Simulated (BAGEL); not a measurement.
# GeSiH6O (SMILES [SiH3][O][GeH3]): a chain of runs

Aim: the energy (HF/def2-SVP), then the energy (NEVPT2(2,2)/def2-SVP) of GeSiH6O. 

Program for the calculation: BAGEL 1.2.2.

1 further run of the same task is left out (set aside as unsound or not needed).

## Step 1: Starting point

GeSiH6O: 9 atoms, total charge 0, spin state singlet. SMILES: `[SiH3][O][GeH3]`. The O2–Ge3 distance was set to 3.374 Å, away from the relaxed value. At this shape a bond of the SMILES string is far longer than usual.

Bond lengths: Si1–O2 1.633 Å, Si1–H4 1.490 Å, Si1–H5 1.484 Å, Si1–H6 1.490 Å, Ge3–H7 1.532 Å, Ge3–H8 1.538 Å, Ge3–H9 1.538 Å. Angles: O2–Si1–H4 111.0°, O2–Si1–H5 108.2°, O2–Si1–H6 111.0°, H4–Si1–H5 109.4°, H4–Si1–H6 107.8°, H5–Si1–H6 109.4°, H7–Ge3–H8 111.8°, H7–Ge3–H9 111.8°, H8–Ge3–H9 110.8°.

## Step 2: A single-point energy at HF/def2-SVP (density fitting with svp-jkfit) (run 1)

input.json reads:

```json
{ "bagel" : [

{
  "title" : "molecule",
  "basis" : "svp",
  "df_basis" : "svp-jkfit",
  "angstrom" : "true",
  "geometry" : [
    { "atom" : "Si", "xyz" : [   -0.881988,    2.159347,   -2.038377 ] },
    { "atom" : "O", "xyz" : [    0.397312,    1.328147,   -1.456377 ] },
    { "atom" : "Ge", "xyz" : [    0.809800,   -1.049500,    0.901700 ] },
    { "atom" : "H", "xyz" : [   -1.892888,    1.239447,   -2.631477 ] },
    { "atom" : "H", "xyz" : [   -0.391188,    3.091047,   -3.083677 ] },
    { "atom" : "H", "xyz" : [   -1.550988,    2.937047,   -0.957677 ] },
    { "atom" : "H", "xyz" : [    2.310800,   -1.355600,    0.917000 ] },
    { "atom" : "H", "xyz" : [   -0.018800,   -2.280500,    0.498400 ] },
    { "atom" : "H", "xyz" : [    0.329300,   -0.484400,    2.248700 ] }
  ]
},
{
  "title" : "hf"
},
{
  "title" : "print",
  "file" : "orbitals.molden",
  "orbitals" : "true"
}

]}
```

On the command line:

```console
$ BAGEL_NUM_THREADS=1 BAGEL input.json > input.out
```

Output:

```text
* using 1 threads per process

  ===============================================================
  ===============================================================

  *** Geometry ***

  { "atom" : "Si", "xyz" : [     -1.666716,      4.080574,     -3.851974 ] },
  { "atom" : "O", "xyz" : [      0.750811,      2.509834,     -2.752154 ] },
  { "atom" : "Ge", "xyz" : [      1.530300,     -1.983268,      1.703966 ] },
  { "atom" : "H", "xyz" : [     -3.577040,      2.342215,     -4.972771 ] },
  { "atom" : "H", "xyz" : [     -0.739238,      5.841232,     -5.827305 ] },
  { "atom" : "H", "xyz" : [     -2.930943,      5.550214,     -1.809747 ] },
  { "atom" : "H", "xyz" : [      4.366779,     -2.561713,      1.732879 ] },
  { "atom" : "H", "xyz" : [     -0.035527,     -4.309520,      0.941840 ] },
  { "atom" : "H", "xyz" : [      0.622287,     -0.915383,      4.249427 ] },

  Number of auxiliary basis functions:      579

  Since a DF basis is specified, we compute 2- and 3-index integrals:
    o Being stored without compression. Storage requirement is 0.041 GB

  Number of basis functions:       94
  Number of electrons      :       60

    * METHOD: MOLECULE                             0.35

  *** RHF ***

  === Nuclear Repulsion ===
   199.2345876226

      * DIIS with orbital gradients will be used.

  === RHF iteration (svp) ===
      0      -2441.77803168          0.01811259           0.13
      1      -2441.06899956          0.03163782           0.12
      2      -2442.05742170          0.00472898           0.12
      3      -2442.07877881          0.00132765           0.12
      4      -2442.08079182          0.00036862           0.12
      5      -2442.08109133          0.00023012           0.12
      6      -2442.08120279          0.00013736           0.12
      7      -2442.08125212          0.00002341           0.12
      8      -2442.08125393          0.00000938           0.12
      9      -2442.08125425          0.00000352           0.12
     10      -2442.08125428          0.00000183           0.12
     11      -2442.08125430          0.00000100           0.12
     12      -2442.08125431          0.00000034           0.12
     13      -2442.08125431          0.00000013           0.13
     14      -2442.08125431          0.00000004           0.12
     15      -2442.08125431          0.00000001           0.11
     16      -2442.08125431          0.00000001           0.12
    * SCF iteration converged.

    * Permanent dipole moment:
           (   -0.733817,     2.842590,    -2.768288) a.u.

    * METHOD: HF                                   2.34

    * METHOD: PRINT                                0.02

  ===============================================================
```

Run time: 2.8 s. Hardware: 1 thread of Arm Neoverse V1, shared host; peak memory 0.16 GiB.

## Step 3: The energy at NEVPT2(2,2)/def2-SVP (density fitting with svp-jkfit) (run 2)

calc.json reads:

```json
{ "bagel" : [

{
  "title" : "molecule",
  "basis" : "svp",
  "df_basis" : "svp-jkfit",
  "angstrom" : true,
  "geometry" : [
    { "atom" : "Si", "xyz" : [      -0.881988,       2.159347,      -2.038377 ] },
    { "atom" : "O", "xyz" : [       0.397312,       1.328147,      -1.456377 ] },
    { "atom" : "Ge", "xyz" : [       0.809800,      -1.049500,       0.901700 ] },
    { "atom" : "H", "xyz" : [      -1.892888,       1.239447,      -2.631477 ] },
    { "atom" : "H", "xyz" : [      -0.391188,       3.091047,      -3.083677 ] },
    { "atom" : "H", "xyz" : [      -1.550988,       2.937047,      -0.957677 ] },
    { "atom" : "H", "xyz" : [       2.310800,      -1.355600,       0.917000 ] },
    { "atom" : "H", "xyz" : [      -0.018800,      -2.280500,       0.498400 ] },
    { "atom" : "H", "xyz" : [       0.329300,      -0.484400,       2.248700 ] }
  ]
},

{ "title" : "hf" },

{ "title" : "nevpt2", "nstate" : 1, "nact" : 2, "nclosed" : 29, "active" : [30, 31], "maxiter" : 200, "natocc" : true, "ncore" : 15 },

{ "title" : "print", "file" : "orbitals.molden", "orbitals" : true }

]}
```

On the command line:

```console
$ BAGEL_NUM_THREADS=1 BAGEL calc.json > calc.out
```

Output:

```text
* using 1 threads per process

  ===============================================================
  ===============================================================

  *** Geometry ***

  { "atom" : "Si", "xyz" : [     -1.666716,      4.080574,     -3.851974 ] },
  { "atom" : "O", "xyz" : [      0.750811,      2.509834,     -2.752154 ] },
  { "atom" : "Ge", "xyz" : [      1.530300,     -1.983268,      1.703966 ] },
  { "atom" : "H", "xyz" : [     -3.577040,      2.342215,     -4.972771 ] },
  { "atom" : "H", "xyz" : [     -0.739238,      5.841232,     -5.827305 ] },
  { "atom" : "H", "xyz" : [     -2.930943,      5.550214,     -1.809747 ] },
  { "atom" : "H", "xyz" : [      4.366779,     -2.561713,      1.732879 ] },
  { "atom" : "H", "xyz" : [     -0.035527,     -4.309520,      0.941840 ] },
  { "atom" : "H", "xyz" : [      0.622287,     -0.915383,      4.249427 ] },

  Number of auxiliary basis functions:      579

  Since a DF basis is specified, we compute 2- and 3-index integrals:
    o Being stored without compression. Storage requirement is 0.041 GB

  Number of basis functions:       94
  Number of electrons      :       60

    * METHOD: MOLECULE                             0.35

  *** RHF ***

  === Nuclear Repulsion ===
   199.2345876226

      * DIIS with orbital gradients will be used.

  === RHF iteration (svp) ===
      0      -2441.77803168          0.01811259           0.13
      1      -2441.06899956          0.03163782           0.11
      2      -2442.05742170          0.00472898           0.12
      3      -2442.07877881          0.00132765           0.12
      4      -2442.08079182          0.00036862           0.12
      5      -2442.08109133          0.00023012           0.11
      6      -2442.08120279          0.00013736           0.11
      7      -2442.08125212          0.00002341           0.11
      8      -2442.08125393          0.00000938           0.11
      9      -2442.08125425          0.00000352           0.11
     10      -2442.08125428          0.00000183           0.11
     11      -2442.08125430          0.00000100           0.12
     12      -2442.08125431          0.00000034           0.12
     13      -2442.08125431          0.00000013           0.12
     14      -2442.08125431          0.00000004           0.11
     15      -2442.08125431          0.00000001           0.11
     16      -2442.08125431          0.00000001           0.11
    * SCF iteration converged.

    * Permanent dipole moment:
           (   -0.733817,     2.842590,    -2.768288) a.u.

    * METHOD: HF                                   2.24

    * freezing 15 orbitals
  ---------------------------
      CASSCF calculation
  ---------------------------

    ==== Active orbitals : =====
         Orbital 30
         Orbital 31
    ============================

    * nstate   :      1
    * nclosed  :     29
    * nact     :      2
    * nvirt    :     63
  === CASSCF iteration (svp) ===

    * Using the second-order algorithm

      0  0     -2442.09754152     8.05e-03      0.03

      1  0     -2442.13104269     4.96e-03      0.66

      2  0     -2442.15082881     2.92e-03      0.60

      3  0     -2442.15707537     2.00e-03      0.69

      4  0     -2442.15922549     1.01e-03      0.70

      5  0     -2442.15978176     4.70e-04      0.82

      6  0     -2442.15990524     2.12e-04      0.78

      7  0     -2442.15993088     9.50e-05      0.83

      8  0     -2442.15993605     4.23e-05      0.83

      9  0     -2442.15993708     1.88e-05      0.86

     10  0     -2442.15993728     8.37e-06      0.81

     11  0     -2442.15993732     3.72e-06      0.87

     12  0     -2442.15993733     1.65e-06      0.84

     13  0     -2442.15993733     7.33e-07      0.88

     14  0     -2442.15993733     3.26e-07      0.78

     15  0     -2442.15993733     1.45e-07      0.65

     16  0     -2442.15993733     6.42e-08      0.60

     17  0     -2442.15993733     2.85e-08      0.63

     18  0     -2442.15993733     1.27e-08      0.58

     19  0     -2442.15993733     5.63e-09      0.53

    * Second-order optimization converged. *

     guess   0:   closed 1.                   open ..

  === FCI iteration ===

      0  0     -2442.02961576     1.04e-01      0.00
      1  0     -2442.13588792     3.88e-02      0.00
      2  0 *   -2442.15993733     3.38e-16      0.00

     * ci vector, state   0, <S^2> = 0.0000
       2.     0.8274597053
       .2    -0.5615250983

  === DF-NEVPT2 calculation ===

    * 3-index integral transformation done
    * assembly done

      NEVPT2 correlation energy:   -0.4770064358      0.25

          (+0)     -0.3912869287
          (+0)'    -0.0151783016
          (+1)     -0.0153693331
          (+1)'    -0.0000000000
          (+2)     -0.0001719347
          (-1)     -0.0545223279
          (-1)'     0.0000000000
          (-2)     -0.0004776098

      NEVPT2 total energy:       -2442.6369437673

    * METHOD: NEVPT2                              14.68

    * METHOD: PRINT                                0.02

  ===============================================================
```

It took 17 s on 1 thread of Arm Neoverse V1, shared host; peak memory 0.16 GiB.

## Step 4: Outcome

| quantity | value |
| --- | --- |
| run 1, HF/def2-SVP: total energy | -2442.08125 Eh |
| run 1, HF/def2-SVP: dipole moment | 10.26 D |
| run 1, HF/def2-SVP: HOMO energy | -8.73 eV |
| run 1, HF/def2-SVP: LUMO energy | -2.02 eV |
| run 1, HF/def2-SVP: HOMO–LUMO gap | 6.71 eV |
| run 2, NEVPT2(2,2)/def2-SVP: total energy | -2442.63694 Eh |

What this shows: One bond (run 1, HF/def2-SVP) is far stretched, which a spin-restricted single reference describes badly; a broken-symmetry solution may lie lower.
